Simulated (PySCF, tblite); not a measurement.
# C₃H₁₂GeO₂Si₂: geometry, infrared bands and NMR shifts

Aim: predict the infrared bands and NMR shifts of C₃H₁₂GeO₂Si₂ (`[SiH3]C[SiH2][O][Ge@H]1[CH2]C[O]1`).

Computed with tblite 0.8.0 and PySCF 2.14.0, with density-fitted response routines of our own, on a single molecule in the gas phase. Atoms are numbered from 0 throughout.

## (1) The starting structure

20 atoms, charge 0, multiplicity 1; geometry from: force field or distance geometry start.

Bonds of the start (Å): Si0–C1 1.86, C1–Si2 1.88, Si2–O3 1.72, O3–Ge4 1.78, Ge4–C5 1.93, C5–C6 1.52, C6–O7 1.39, O7–Ge4 1.79, Si0–H8 1.48, Si0–H9 1.47, Si0–H10 1.47, C1–H11 1.09, C1–H12 1.09, Si2–H13 1.46, Si2–H14 1.47, Ge4–H15 1.54, C5–H16 1.10, C5–H17 1.12, C6–H18 1.10, C6–H19 1.10.

## (2) Geometry optimisation with GFN2-xTB

What the job is given:

```
{"job": {"kind": "relax", "xc": "GFN2-xTB", "basis": "xTB"}, "charge": 0, "multiplicity": 1}
Si    -3.918400     0.639200    -0.021600
C     -2.497000     0.130000    -1.103200
Si    -1.168000    -0.665500    -0.042400
O      0.266100    -0.926100    -0.946900
Ge     1.548600     0.000500    -0.133400
C      3.196800    -0.948500     0.196100
C      3.731600     0.432500    -0.125400
O      2.852400     0.613900    -1.189300
H     -3.379100     1.045800     1.291500
H     -4.851400    -0.491400     0.137000
H     -4.596500     1.781900    -0.648400
H     -2.064500     1.021900    -1.555200
H     -2.813400    -0.586000    -1.861700
H     -1.608000    -1.920500     0.551800
H     -0.867200     0.270600     1.043800
H      1.094100     0.985200     0.966300
H      3.437000    -1.736000    -0.526900
H      3.362900    -1.271100     1.255700
H      4.794100     0.495700    -0.385100
H      3.475000     1.138800     0.684500
```

The run is started by

```bash
$ OMP_NUM_THREADS=1 python probes_run.py task.json out
```

This one command runs all jobs of the session in turn.

What it wrote:

```text
step      E/eV     max force
  0    -709.05182    3.546
  1    -709.41645    1.407
  2    -709.57539    1.049
  3    -709.67246    1.042
  4    -709.75987    0.725
  5    -709.82070    0.556
  6    -709.87721    0.592
  7    -709.92178    0.496
  8    -709.95453    0.540
  9    -709.98198    0.474
 10    -710.00364    0.447
 11    -710.02905    0.515
 12    -710.05703    0.604
 13    -710.08453    0.656
 14    -710.11097    0.508
 15    -710.13519    0.310
 16    -710.15425    0.337
 17    -710.17265    0.343
 18    -710.19603    0.379
 19    -710.22103    0.370
 20    -710.24568    0.422
 21    -710.27026    0.376
 22    -710.29316    0.358
 23    -710.31274    0.424
 24    -710.33100    0.367
 25    -710.34817    0.390
 26    -710.36435    0.401
 27    -710.37997    0.280
 28    -710.39183    0.282
 29    -710.39736    0.285
 30    -710.40733    0.274
 31    -710.41631    0.276
 32    -710.42744    0.249
 33    -710.43721    0.209
 34    -710.44719    0.199
 35    -710.45540    0.196
 36    -710.46305    0.180
 37    -710.47110    0.189
 38    -710.47891    0.158
 39    -710.48550    0.168
 40    -710.48980    0.273
 41    -710.49621    0.256
 42    -710.50332    0.203
 43    -710.51854    0.136
 44    -710.52607    0.177
 45    -710.53686    0.216
 46    -710.54352    0.186
 47    -710.54730    0.201
 48    -710.55474    0.175
 49    -710.56063    0.172
 50    -710.56709    0.170
 51    -710.57111    0.117
 52    -710.57441    0.113
 53    -710.57725    0.099
 54    -710.57953    0.130
 55    -710.58154    0.121
 56    -710.58332    0.106
 57    -710.58479    0.100
 58    -710.58613    0.083
 59    -710.58755    0.095
 60    -710.58901    0.092
 61    -710.59007    0.111
 62    -710.59118    0.115
 63    -710.59217    0.088
 64    -710.59356    0.077
 65    -710.59431    0.086
 66    -710.59534    0.073
 67    -710.59606    0.057
 68    -710.59699    0.083
 69    -710.59789    0.083
 70    -710.59864    0.062
 71    -710.59920    0.049
 72    -710.59968    0.061
 73    -710.60019    0.061
 74    -710.60075    0.074
 75    -710.60148    0.071
 76    -710.60231    0.074
 77    -710.60320    0.063
 78    -710.60417    0.087
 79    -710.60566    0.099
 80    -710.60733    0.087
 81    -710.60847    0.210
 82    -710.61116    0.145
 83    -710.61407    0.159
 84    -710.61986    0.301
 85    -710.62567    0.170
 86    -710.62958    0.173
 87    -710.63236    0.255
 88    -710.63674    0.110
 89    -710.63959    0.112
 90    -710.64504    0.123
 91    -710.64702    0.123
 92    -710.64937    0.108
 93    -710.65196    0.133
 94    -710.65508    0.149
 95    -710.65809    0.120
 96    -710.66055    0.087
 97    -710.66208    0.062
 98    -710.66296    0.052
 99    -710.66353    0.048
100    -710.66398    0.054
101    -710.66437    0.038
102    -710.66467    0.038
103    -710.66493    0.031
104    -710.66516    0.030
105    -710.66541    0.032
106    -710.66566    0.039
107    -710.66590    0.039
108    -710.66614    0.030
109    -710.66639    0.041
110    -710.66663    0.043
111    -710.66682    0.038
112    -710.66700    0.041
113    -710.66728    0.048
114    -710.66780    0.065
115    -710.66861    0.080
116    -710.66949    0.069
117    -710.67003    0.036
118    -710.67027    0.033
119    -710.67044    0.032
120    -710.67068    0.041
121    -710.67106    0.044
122    -710.67150    0.037
123    -710.67186    0.033
124    -710.67209    0.029
125    -710.67228    0.047
126    -710.67253    0.049
127    -710.67291    0.051
128    -710.67344    0.044
129    -710.67417    0.055
130    -710.67534    0.079
131    -710.67719    0.125
132    -710.67977    0.158
133    -710.68252    0.152
134    -710.68460    0.105
135    -710.68558    0.110
136    -710.68663    0.144
137    -710.68803    0.086
138    -710.68916    0.044
139    -710.69028    0.053
140    -710.69091    0.063
141    -710.69184    0.067
142    -710.69332    0.072
143    -710.69479    0.061
144    -710.69572    0.072
145    -710.69646    0.072
146    -710.69718    0.065
147    -710.69786    0.104
148    -710.69853    0.067
149    -710.69907    0.048
150    -710.69966    0.047
151    -710.70028    0.069
152    -710.70109    0.063
153    -710.70172    0.049
154    -710.70218    0.044
155    -710.70256    0.041
156    -710.70292    0.048
157    -710.70336    0.043
158    -710.70389    0.042
159    -710.70433    0.037
160    -710.70470    0.037
161    -710.70506    0.043
162    -710.70547    0.048
163    -710.70610    0.054
164    -710.70693    0.066
165    -710.70797    0.076
166    -710.70907    0.079
167    -710.71058    0.106
168    -710.71219    0.096
169    -710.71444    0.077
170    -710.71654    0.117
171    -710.71973    0.117
172    -710.72132    0.171
173    -710.72482    0.102
174    -710.72723    0.162
175    -710.73036    0.141
176    -710.73329    0.122
177    -710.73326    0.170
178    -710.73591    0.177
179    -710.73879    0.107
180    -710.74123    0.079
181    -710.74488    0.185
182    -710.74788    0.153
183    -710.75012    0.094
184    -710.75281    0.169
185    -710.75553    0.102
186    -710.75742    0.081
187    -710.75914    0.112
188    -710.76016    0.090
189    -710.76104    0.075
190    -710.76205    0.067
191    -710.76251    0.067
192    -710.76310    0.060
193    -710.76370    0.045
194    -710.76410    0.051
195    -710.76464    0.045
196    -710.76528    0.040
197    -710.76574    0.043
198    -710.76619    0.050
199    -710.76655    0.050
200    -710.76693    0.049
201    -710.76741    0.044
202    -710.76805    0.066
203    -710.76885    0.061
204    -710.76993    0.058
205    -710.77101    0.073
206    -710.77223    0.078
207    -710.77354    0.092
208    -710.77507    0.107
209    -710.77620    0.108
210    -710.77811    0.098
211    -710.77969    0.085
212    -710.78158    0.094
213    -710.78289    0.080
214    -710.78415    0.057
215    -710.78482    0.061
216    -710.78520    0.069
217    -710.78568    0.055
218    -710.78623    0.046
219    -710.78721    0.043
220    -710.78789    0.058
221    -710.78862    0.057
222    -710.78924    0.051
223    -710.78986    0.045
224    -710.79034    0.047
225    -710.79076    0.045
226    -710.79109    0.044
227    -710.79138    0.044
228    -710.79173    0.038
229    -710.79225    0.058
230    -710.79276    0.067
231    -710.79321    0.052
232    -710.79354    0.043
233    -710.79378    0.036
234    -710.79402    0.042
235    -710.79434    0.065
236    -710.79477    0.089
237    -710.79533    0.077
238    -710.79602    0.073
239    -710.79681    0.072
240    -710.79763    0.063
241    -710.79823    0.064
242    -710.79867    0.045
243    -710.79901    0.038
244    -710.79927    0.031
245    -710.79947    0.032
246    -710.79964    0.023
247    -710.79980    0.024
248    -710.79996    0.023
249    -710.80011    0.033
250    -710.80021    0.027
251    -710.80028    0.019
252    -710.80033    0.013
253    -710.80037    0.013
254    -710.80042    0.015
255    -710.80046    0.015
256    -710.80050    0.015
257    -710.80055    0.016
258    -710.80061    0.016
259    -710.80067    0.018
260    -710.80073    0.020
261    -710.80082    0.020
262    -710.80092    0.026
263    -710.80106    0.031
264    -710.80126    0.041
265    -710.80150    0.048
266    -710.80175    0.041
267    -710.80194    0.034
268    -710.80207    0.019
269    -710.80215    0.020
270    -710.80224    0.018
271    -710.80232    0.018
272    -710.80239    0.020
273    -710.80244    0.019
274    -710.80250    0.017
275    -710.80254    0.009
```

Hardware: 1 thread of Intel Xeon at 2.50GHz, shared host.

Along the way: (not every step is listed)

| step | energy from step 0 (eV) | largest force (eV/Å) |
| --- | --- | --- |
| 0 | 0.0000 | 3.5460 |
| 1 | -0.3646 | 1.4069 |
| 2 | -0.5236 | 1.0495 |
| 3 | -0.6206 | 1.0416 |
| 4 | -0.7080 | 0.7249 |
| 5 | -0.7689 | 0.5560 |
| 6 | -0.8254 | 0.5915 |
| 7 | -0.8700 | 0.4964 |
| 8 | -0.9027 | 0.5403 |
| 34 | -1.3954 | 0.1990 |
| 60 | -1.5372 | 0.0919 |
| 86 | -1.5778 | 0.1730 |
| 112 | -1.6152 | 0.0414 |
| 138 | -1.6373 | 0.0438 |
| 164 | -1.6551 | 0.0660 |
| 190 | -1.7102 | 0.0665 |
| 216 | -1.7334 | 0.0694 |
| 242 | -1.7468 | 0.0445 |
| 268 | -1.7502 | 0.0194 |
| 270 | -1.7504 | 0.0185 |
| 271 | -1.7505 | 0.0175 |
| 272 | -1.7506 | 0.0197 |
| 273 | -1.7506 | 0.0188 |
| 274 | -1.7507 | 0.0170 |
| 275 | -1.7507 | 0.0093 |

Distances of close pairs at the start and the end, largest changes first:

| bond | before (Å) | after (Å) | change (Å) |
| --- | --- | --- | --- |
| Si2–Ge4 | 2.799 | 3.178 | +0.380 |
| Ge4–C6 | 2.225 | 2.417 | +0.191 |
| Si2–O3 | 1.715 | 1.636 | -0.080 |
| Ge4–C5 | 1.930 | 2.000 | +0.070 |
| O3–Ge4 | 1.779 | 1.730 | -0.049 |
| Si0–C1 | 1.857 | 1.900 | +0.043 |
| C6–O7 | 1.392 | 1.430 | +0.038 |
| C5–H17 | 1.120 | 1.086 | -0.034 |

The next job starts from the end point, and lists it.

## (3) Harmonic vibrations with GFN2-xTB

What the job is given:

```
{"job": {"kind": "ir", "xc": "GFN2-xTB", "basis": "xTB"}, "charge": 0, "multiplicity": 1}
Si    -2.583673     1.222214    -0.343809
C     -2.032979    -0.406297    -1.152736
Si    -1.274870    -1.653171     0.056925
O     -0.229494    -0.912819     1.074018
Ge     1.055063     0.245810     1.089872
C      2.885989    -0.327040     0.524588
C      2.646046     0.562144    -0.701519
O      1.310685     1.040256    -0.521855
H     -1.459898     1.883921     0.331737
H     -3.657157     0.956787     0.623862
H     -3.116559     2.109341    -1.387781
H     -1.290032    -0.161274    -1.913126
H     -2.869307    -0.870305    -1.673899
H     -0.545259    -2.709807    -0.658676
H     -2.238315    -2.206336     1.009199
H      0.652326     1.204420     2.198263
H      2.974648    -1.384106     0.283380
H      3.728162    -0.015792     1.136083
H      2.709370     0.019225    -1.646716
H      3.330106     1.413508    -0.740542
```

What it wrote:

```text
mode    cm-1     km/mol
  1      27.1      1.77
  2      46.7      1.09
  3      55.8      1.60
  4      67.3      0.45
  5     100.7      0.49
  6     116.9      4.75
  7     133.3      0.45
  8     166.9     10.47
  9     199.6     15.82
 10     271.0     15.49
 11     369.1     11.78
 12     427.0     57.74
 13     472.1     65.79
 14     491.5     23.05
 15     509.7      6.13
 16     519.1    108.27
 17     528.9     69.65
 18     619.0     53.99
 19     626.4    122.20
 20     654.3     17.54
 21     689.3    129.63
 22     703.5    105.75
 23     730.2     46.44
 24     757.6    374.17
 25     773.6    155.57
 26     794.3    307.72
 27     796.7    308.02
 28     804.1    286.24
 29     818.0     36.37
 30     888.8    247.13
 31     902.7    289.64
 32     976.9     23.78
 33    1015.9      2.22
 34    1033.3     37.24
 35    1115.6      3.70
 36    1129.9    105.08
 37    1133.8      1.10
 38    1185.7      0.85
 39    1287.0      5.95
 40    1418.5      3.75
 41    1443.4      1.05
 42    1501.4      1.86
 43    1811.6    425.58
 44    2174.8    335.43
 45    2199.9    434.31
 46    2207.1    367.88
 47    2214.3    145.54
 48    2245.4    370.36
 49    2931.1     47.60
 50    2955.4     58.46
 51    2971.2     28.42
 52    2989.5     25.78
 53    2990.1     26.17
 54    3006.1     31.68
```

Hardware: 1 thread of Intel Xeon at 2.50GHz, shared host.

The strongest bands and the atoms that carry them (share of the mass-weighted mode):

| cm⁻¹ | km/mol | atoms |
| --- | --- | --- |
| 758 | 374.2 | H13 24 %, H8 19 %, H14 18 %, H9 13 % |
| 794 | 307.7 | H9 34 %, H8 24 %, H14 14 %, H13 11 % |
| 797 | 308.0 | H10 40 %, H8 27 %, H9 11 % |
| 1812 | 425.6 | H15 98 % |
| 2175 | 335.4 | H13 94 % |
| 2200 | 434.3 | H8 92 % |
| 2207 | 367.9 | H10 58 %, H9 35 % |
| 2245 | 370.4 | H14 93 % |

## (4) Nuclear shieldings: PBE0/pcSseg-1

Same as in step 3 but for these lines:

```diff
@@ -1,2 +1,2 @@
-{"job": {"kind": "ir", "xc": "GFN2-xTB", "basis": "xTB"}, "charge": 0, "multiplicity": 1}
+{"job": {"kind": "nmr", "xc": "PBE0", "basis": "pcSseg-1"}, "charge": 0, "multiplicity": 1}
 Si    -2.583673     1.222214    -0.343809
```

With the program's defaults for keys left out, this is: GIAO PBE0/pcSseg-1 NMR shielding, non-relativistic, gas phase.

What it wrote:

```text
coarse grid: 75808 points
cycle   1  E = -2926.6865421760  dE =  1.254e-01  |g| = 1.386e+00  |ddm| = 4.150e+00
cycle   2  E = -2926.1939093326  dE =  4.926e-01  |g| = 2.115e+00  |ddm| = 2.382e+00
cycle   3  E = -2926.9343045689  dE = -7.404e-01  |g| = 2.763e-01  |ddm| = 1.769e+00
cycle   4  E = -2926.9466202330  dE = -1.232e-02  |g| = 1.004e-01  |ddm| = 2.433e-01
cycle   5  E = -2926.9482407093  dE = -1.620e-03  |g| = 2.279e-02  |ddm| = 8.637e-02
cycle   6  E = -2926.9483380878  dE = -9.738e-05  |g| = 8.678e-03  |ddm| = 2.251e-02
cycle   7  E = -2926.9483498580  dE = -1.177e-05  |g| = 2.438e-03  |ddm| = 7.603e-03
cycle   8  E = -2926.9483511164  dE = -1.258e-06  |g| = 5.208e-04  |ddm| = 2.414e-03
final grid: 157400 points
cycle   9  E = -2926.9484025362  dE = -7.356e-08  |g| = 6.823e-04  |ddm| = 2.498e-03
cycle  10  E = -2926.9484024178  dE =  1.183e-07  |g| = 1.014e-03  |ddm| = 1.356e-03
cycle  11  E = -2926.9484026347  dE = -2.169e-07  |g| = 1.516e-04  |ddm| = 8.337e-04
cycle  12  E = -2926.9484026386  dE = -3.857e-09  |g| = 1.333e-05  |ddm| = 1.043e-04
cycle  13  E = -2926.9484026386  dE = -3.729e-11  |g| = 7.603e-06  |ddm| = 2.018e-05
converged SCF energy = -2926.9484026386

GIAO shielding tensors (ppm)
atom      isotropic    diamagn.    paramagn.     s11        s22        s33       span
  0 Si     423.565     880.637    -457.072    402.386    406.091    462.219     59.834
  1 C      191.283     261.090     -69.806    176.470    191.161    206.219     29.750
  2 Si     363.852     881.325    -517.473    311.501    366.664    413.391    101.891
  3 O      255.089     406.474    -151.386    190.579    240.367    334.320    143.741
  4 Ge    1261.792    2757.055   -1495.263   1221.341   1272.880   1291.156     69.816
  5 C      147.422     258.875    -111.453     94.096    164.835    183.337     89.241
  6 C      118.106     243.310    -125.204     87.006    100.511    166.801     79.795
  7 O      193.100     403.827    -210.727     94.328    172.549    312.424    218.096
  8 H       27.818      31.564      -3.747     23.059     28.925     31.469      8.410
  9 H       27.709      29.394      -1.685     24.547     25.277     33.303      8.757
 10 H       27.574      29.049      -1.475     24.150     24.950     33.622      9.472
 11 H       31.094      35.684      -4.590     27.102     28.833     37.347     10.245
 12 H       32.125      29.761       2.365     26.799     28.522     41.055     14.257
 13 H       26.040      30.482      -4.441     22.060     24.749     31.311      9.251
 14 H       26.449      29.712      -3.263     22.497     24.702     32.148      9.651
 15 H       25.186      29.113      -3.927     18.212     20.672     36.675     18.463
 16 H       28.685      31.950      -3.264     25.608     26.281     34.168      8.560
 17 H       28.881      30.161      -1.280     24.987     26.396     35.261     10.274
 18 H       27.233      29.972      -2.739     23.055     25.575     33.069     10.013
 19 H       27.153      28.483      -1.330     23.056     25.573     32.830      9.774
```

Run time: 2.2 min. Hardware: 1 thread of Intel Xeon at 2.50GHz, shared host; peak memory 1.1 GiB.

Shifts follow as δ = σ(reference) − σ, with reference shieldings (ppm) from runs at the same level and on the same kind of geometry: 1H TMS 31.72, 13C TMS 186.9, 29Si TMS 349.2, 17O H2O 336.1, 73Ge GeMe4 1331. The references are single molecules in the gas phase, so shifts against H2O, NH3, PH3, H3PO4 or CFCl3 are not on the usual liquid scales and can be off by tens of ppm. Atoms listed in one row are averaged.

| atoms | environment | σ (ppm) | δ (ppm) |
| --- | --- | --- | --- |
| C6 | sp3 CH2 bonded to O | 118.1 | 68.8 |
| C5 | sp3 CH2 bonded to Ge | 147.4 | 39.5 |
| C1 | sp3 CH2 bonded to 2 Si | 191.3 | -4.4 |
| H15 | hydrogen on a germanium bonded to C, 2 O, in a 4-membered ring | 25.19 | 6.53 |
| H13 | hydrogen on a silicon bonded to C, O | 26.04 | 5.68 |
| H14 | hydrogen on a silicon bonded to C, O | 26.45 | 5.27 |
| H19 | hydrogen on an sp3 CH2 bonded to O | 27.15 | 4.56 |
| H18 | hydrogen on an sp3 CH2 bonded to O | 27.23 | 4.48 |
| H8, H9, H10 | hydrogen on a silicon bonded to C | 27.70 | 4.02 |
| H16 | hydrogen on an sp3 CH2 bonded to Ge | 28.69 | 3.03 |
| H17 | hydrogen on an sp3 CH2 bonded to Ge | 28.88 | 2.84 |
| H11 | hydrogen on an sp3 CH2 bonded to 2 Si | 31.09 | 0.62 |
| H12 | hydrogen on an sp3 CH2 bonded to 2 Si | 32.13 | -0.41 |
| Si2 | silicon bonded to C, O, 2 H | 363.9 | -14.7 |
| Si0 | silicon bonded to C, 3 H | 423.6 | -74.4 |
| O7 | oxygen bonded to C, Ge, in a 4-membered ring | 193.1 | 143.0 |
| O3 | oxygen bonded to Ge, Si | 255.1 | 81.0 |
| Ge4 | germanium bonded to C, 2 O, H, in a 4-membered ring | 1262 | 69 |

Charges from the same density, by scheme (e):

| atoms | Mulliken | IAO | Hirshfeld | ESP fit |
| --- | --- | --- | --- | --- |
| Si0 | 0.49 | 0.61 | 0.31 | 0.41 |
| C1 | -0.88 | -0.85 | -0.25 | -0.54 |
| Si2 | 0.89 | 1.01 | 0.39 | 0.65 |
| O3 | -0.85 | -0.85 | -0.32 | -0.55 |
| Ge4 | 1.04 | 1.14 | 0.52 | 0.84 |
| C5 | -0.52 | -0.53 | -0.15 | -0.58 |
| C6 | 0.11 | -0.05 | -0.01 | 0.31 |
| O7 | -0.69 | -0.65 | -0.28 | -0.56 |

Mayer bond orders: Si0–C1 0.92, C1–Si2 0.91, Si2–O3 0.90, O3–Ge4 0.80, Ge4–C5 0.95, C5–C6 0.98, C6–O7 0.92, O7–Ge4 0.83.

Ring of atoms Ge4, C5, C6, O7: NICS(0) -2.4, NICS(1) -0.3, NICS(1)zz 2.7 ppm (means of both faces).

## (5) Outcome

| quantity | value |
| --- | --- |
| strongest single infrared mode (GFN2-xTB) | 2200 cm⁻¹, 434 km/mol |
| zero-point energy (GFN2-xTB) | 84.3 kcal/mol |
| 13C shifts against TMS (PBE0/pcSseg-1) | 68.8, 39.5, -4.4 ppm |
| 1H shifts against TMS (PBE0/pcSseg-1, means over atoms taken as alike) | 6.53, 5.68, 5.27, 4.56, 4.48, 4.02, 3.03, 2.84, 0.62, -0.41 ppm |
| 29Si shifts against TMS (PBE0/pcSseg-1) | -14.7, -74.4 ppm |
| 17O shifts against H2O (PBE0/pcSseg-1) | 143.0, 81.0 ppm |
| 73Ge shifts against GeMe4 (PBE0/pcSseg-1) | 69 ppm |

The optimisation took 275 steps and gained 1.751 eV; among the close pairs (by a distance rule), Si2–Ge4 changed most, from 2.799 to 3.178 Å. All 54 modes are real, so the xTB geometry is a minimum. The strongest single mode, at 2200 cm⁻¹, moves mainly H8. GFN2-xTB is a fitted tight-binding method: band positions and strengths are rough. Its intensities can rank the bands wrongly. At PBE0/pcSseg-1: The largest span, 218 ppm, is at O7, where the paramagnetic term is -211 ppm. Spin-orbit coupling is left out, which matters for shieldings and couplings at and beside the heavy atoms.
